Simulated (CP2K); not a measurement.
**CH7FSi2 (SMILES F[SiH2]C[SiH3]): AM1**

Aim: the vertical ionisation energy of CH7FSi2 at AM1, from 2 runs. 

The calculation is run with CP2K 2026.2.

4 further runs of the same task are left out: 3 that didn't finish, 1 set aside as unsound or not needed.

## 1. The molecule

CH7FSi2: 11 atoms, total charge 0, spin state singlet. As SMILES, `F[SiH2]C[SiH3]`. The coordinates come from a PBE0-D4/def2-TZVP relaxation. This is one conformer, not always the lowest.

Bond lengths: F1–Si2 1.604 Å, Si2–C3 1.854 Å, C3–Si4 1.877 Å, Si2–H5 1.484 Å, Si2–H6 1.484 Å, C3–H7 1.097 Å, C3–H8 1.095 Å, Si4–H9 1.485 Å, Si4–H10 1.488 Å, Si4–H11 1.487 Å. Some angles: F1–Si2–C3 109.3°, Si2–C3–Si4 115.3°, F1–Si2–H5 107.5°, F1–Si2–H6 107.1°, C3–Si2–H5 110.7°, C3–Si2–H6 112.0°, Si2–C3–H7 107.4°, Si2–C3–H8 109.5°, Si4–C3–H7 108.3°, Si4–C3–H8 109.0°.

## 2. A single-point energy at AM1

Contents of molecule.xyz:

```xyz
11

F     -1.629100     1.667400     0.202000
Si    -0.069200     1.498400     0.534400
C      0.349200    -0.305900     0.605500
Si    -0.157200    -1.306900    -0.899700
H      0.694000     2.172900    -0.545000
H      0.175700     2.177500     1.831400
H      1.437100    -0.385200     0.722600
H     -0.101300    -0.751100     1.498900
H     -1.636400    -1.388400    -0.995700
H      0.369900    -0.665700    -2.134100
H      0.392600    -2.686000    -0.812200
```

Contents of job.inp:

```
&GLOBAL
   PROJECT job
   RUN_TYPE ENERGY
   PRINT_LEVEL MEDIUM
&END

&FORCE_EVAL
   METHOD QUICKSTEP
   &DFT
      &QS
         METHOD AM1
         EPS_DEFAULT 1.0E-10
         &SE
            &COULOMB
               CUTOFF [angstrom] 50
               RC_RANGE [angstrom] 0
            &END
            &EXCHANGE
               CUTOFF [angstrom] 50
               RC_RANGE [angstrom] 0
            &END
         &END
      &END
      &POISSON
         PERIODIC NONE
         POISSON_SOLVER ANALYTIC
      &END
      # self-consistent field
      &SCF
         SCF_GUESS ATOMIC
         EPS_SCF 1.0E-07
         MAX_SCF 40
         &OT
            MINIMIZER DIIS
            PRECONDITIONER FULL_SINGLE_INVERSE
         &END
         &OUTER_SCF
            EPS_SCF 1.0E-07
            MAX_SCF 10
         &END
      &END
      # extra output
      &PRINT
         &MOMENTS
            PERIODIC F
            REFERENCE COM
            MAX_MOMENT 1
         &END
         &MO_CUBES
            NLUMO 3
            NHOMO -1
            WRITE_CUBE F
         &END
         &HIRSHFELD OFF
         &END
      &END
   &END
   &SUBSYS
      &CELL
         ABC 15.1 16.9 16
         PERIODIC NONE
      &END
      &TOPOLOGY
         COORD_FILE_NAME molecule.xyz
         COORD_FILE_FORMAT XYZ
         &CENTER_COORDINATES
         &END
      &END
   &END
&END
```

Launch:

```bash
$ OMP_NUM_THREADS=1 cp2k.psmp -i job.inp > job.out 2>&1
```

Output:

```text
CP2K| version string:                                       CP2K version 2026.2
[...]
 GLOBAL| Method name                                                        CP2K
[...]
 GLOBAL| Run type                                                         ENERGY
[...]
                             - Atoms:                                         11
[...]
                             - Spherical basis functions:                     23
[...]
 Number of electrons:                                                         26
[...]
     1 OT DIIS     0.80E-01    0.0     0.39521929       -27.2833687454 -2.73E+01
[...]
    20 OT DIIS     0.80E-01    0.0     0.00000007       -32.2982252118 -3.30E-12
  *** SCF run converged in    20 steps ***
  Core-core repulsion energy [eV]:                           1510.82150535976120
  Core Hamiltonian energy [eV]:                             -1398.51933481944661
  Two-electron integral energy [eV]:                        -1982.36314932674009
  Electronic energy [eV]:                                   -2389.70090948281677
  Total energy [eV]:                                         -878.87940412305534
  Atomic reference energy [eV]:                               874.33045348324538
  Heat of formation [kcal/mol]:                              -104.90130212559545
[...]
 SE_DIPOLE| Moment [Debye]         -1.57096511       0.51839202      -0.61956953
 SE_DIPOLE| Derivative [a.u.]       0.00000000       0.00000000       0.00000000
 *** WARNING in qs_scf_post_se.F:140 :: Printing of MO cube files not ***
 *** implemented for Semi-Empirical method.                           ***
 ENERGY| Total FORCE_EVAL ( QS ) energy [hartree]            -32.298225211772852
[...]
```

It took 0.75 s on 1 thread of Arm Neoverse V1, shared host; peak memory 0.26 GiB.

## 3. The doublet cation

molecule.xyz is that of step 2.

Contents of molecule.inp:

```
&GLOBAL
   PROJECT molecule
   RUN_TYPE ENERGY
   PRINT_LEVEL MEDIUM
&END GLOBAL

&FORCE_EVAL
   METHOD QS
   &DFT
      CHARGE 1
      MULTIPLICITY 2
      UNRESTRICTED_KOHN_SHAM T
      &QS
         METHOD AM1
         EPS_DEFAULT 1.0E-10
         &SE
            &COULOMB
               CUTOFF [angstrom] 50
               RC_RANGE [angstrom] 0
            &END COULOMB
            &EXCHANGE
               CUTOFF [angstrom] 50
               RC_RANGE [angstrom] 0
            &END EXCHANGE
         &END SE
      &END QS
      &POISSON
         PERIODIC NONE
         POISSON_SOLVER ANALYTIC
      &END POISSON
      &SCF
         SCF_GUESS ATOMIC
         EPS_SCF 1.0E-07
         MAX_SCF 40
         &OT
            MINIMIZER CG
            PRECONDITIONER FULL_SINGLE_INVERSE
            LINESEARCH 3PNT
         &END OT
         &OUTER_SCF
            EPS_SCF 1.0E-07
            MAX_SCF 10
         &END OUTER_SCF
      &END SCF
      &PRINT
         &MOMENTS
            PERIODIC F
            REFERENCE COM
            MAX_MOMENT 1
         &END MOMENTS
         &MO_CUBES
            NLUMO 3
            NHOMO -1
            WRITE_CUBE F
         &END MO_CUBES
         &HIRSHFELD OFF
         &END HIRSHFELD
      &END PRINT
   &END DFT
   &SUBSYS
      &CELL
         ABC 15.1 16.9 16
         PERIODIC NONE
      &END CELL
      &TOPOLOGY
         COORD_FILE_NAME molecule.xyz
         COORD_FILE_FORMAT XYZ
         &CENTER_COORDINATES
         &END CENTER_COORDINATES
      &END TOPOLOGY
   &END SUBSYS
&END FORCE_EVAL
```

Launch:

```bash
$ OMP_NUM_THREADS=1 cp2k.psmp -i molecule.inp > molecule.out 2>&1
```

Output:

```text
CP2K| version string:                                       CP2K version 2026.2
[...]
 GLOBAL| Method name                                                        CP2K
[...]
 GLOBAL| Run type                                                         ENERGY
[...]
                             - Atoms:                                         11
[...]
                             - Spherical basis functions:                     23
[...]
 Number of electrons:                                                         13
[...]
     1 OT CG       0.64E-01    0.0     0.20853392       -27.0400230579 -2.70E+01
[...]
     1 OT CG       0.64E-01    0.0     0.00000008       -31.9016922754 -1.54E-12
  *** SCF run converged in     1 steps ***
  Core-core repulsion energy [eV]:                           1510.82150535976120
  Core Hamiltonian energy [eV]:                             -1371.70160711799986
  Two-electron integral energy [eV]:                        -2014.41818484380110
  Electronic energy [eV]:                                   -2378.91069953990063
  Total energy [eV]:                                         -868.08919418013909
  Atomic reference energy [eV]:                               874.33045348324538
  Heat of formation [kcal/mol]:                               143.92687009386526
[...]
 SE_DIPOLE| Moment [Debye]         -3.23552985       1.36325762      -1.71759279
 SE_DIPOLE| Derivative [a.u.]       0.00000000       0.00000000       0.00000000
 *** WARNING in qs_scf_post_se.F:140 :: Printing of MO cube files not ***
 *** implemented for Semi-Empirical method.                           ***
 ENERGY| Total FORCE_EVAL ( QS ) energy [hartree]            -31.901692275418114
[...]
```

It took 3.3 s on 1 thread of Arm Neoverse V1, shared host; peak memory 0.26 GiB.

## 4. What came out

At AM1:

| quantity | value |
| --- | --- |
| singlet CH7FSi2: total energy | -32.29823 Eh |
| singlet CH7FSi2: dipole moment | 1.77 D |
| singlet CH7FSi2: heat of formation | -104.9 kcal/mol |
| doublet cation: total energy | -31.90169 Eh |
| doublet cation: heat of formation | 143.9 kcal/mol |
| vertical ionisation energy (to the doublet cation) | 10.790 eV |

The vertical ionisation energy comes to 10.79 eV (1041 kJ/mol).
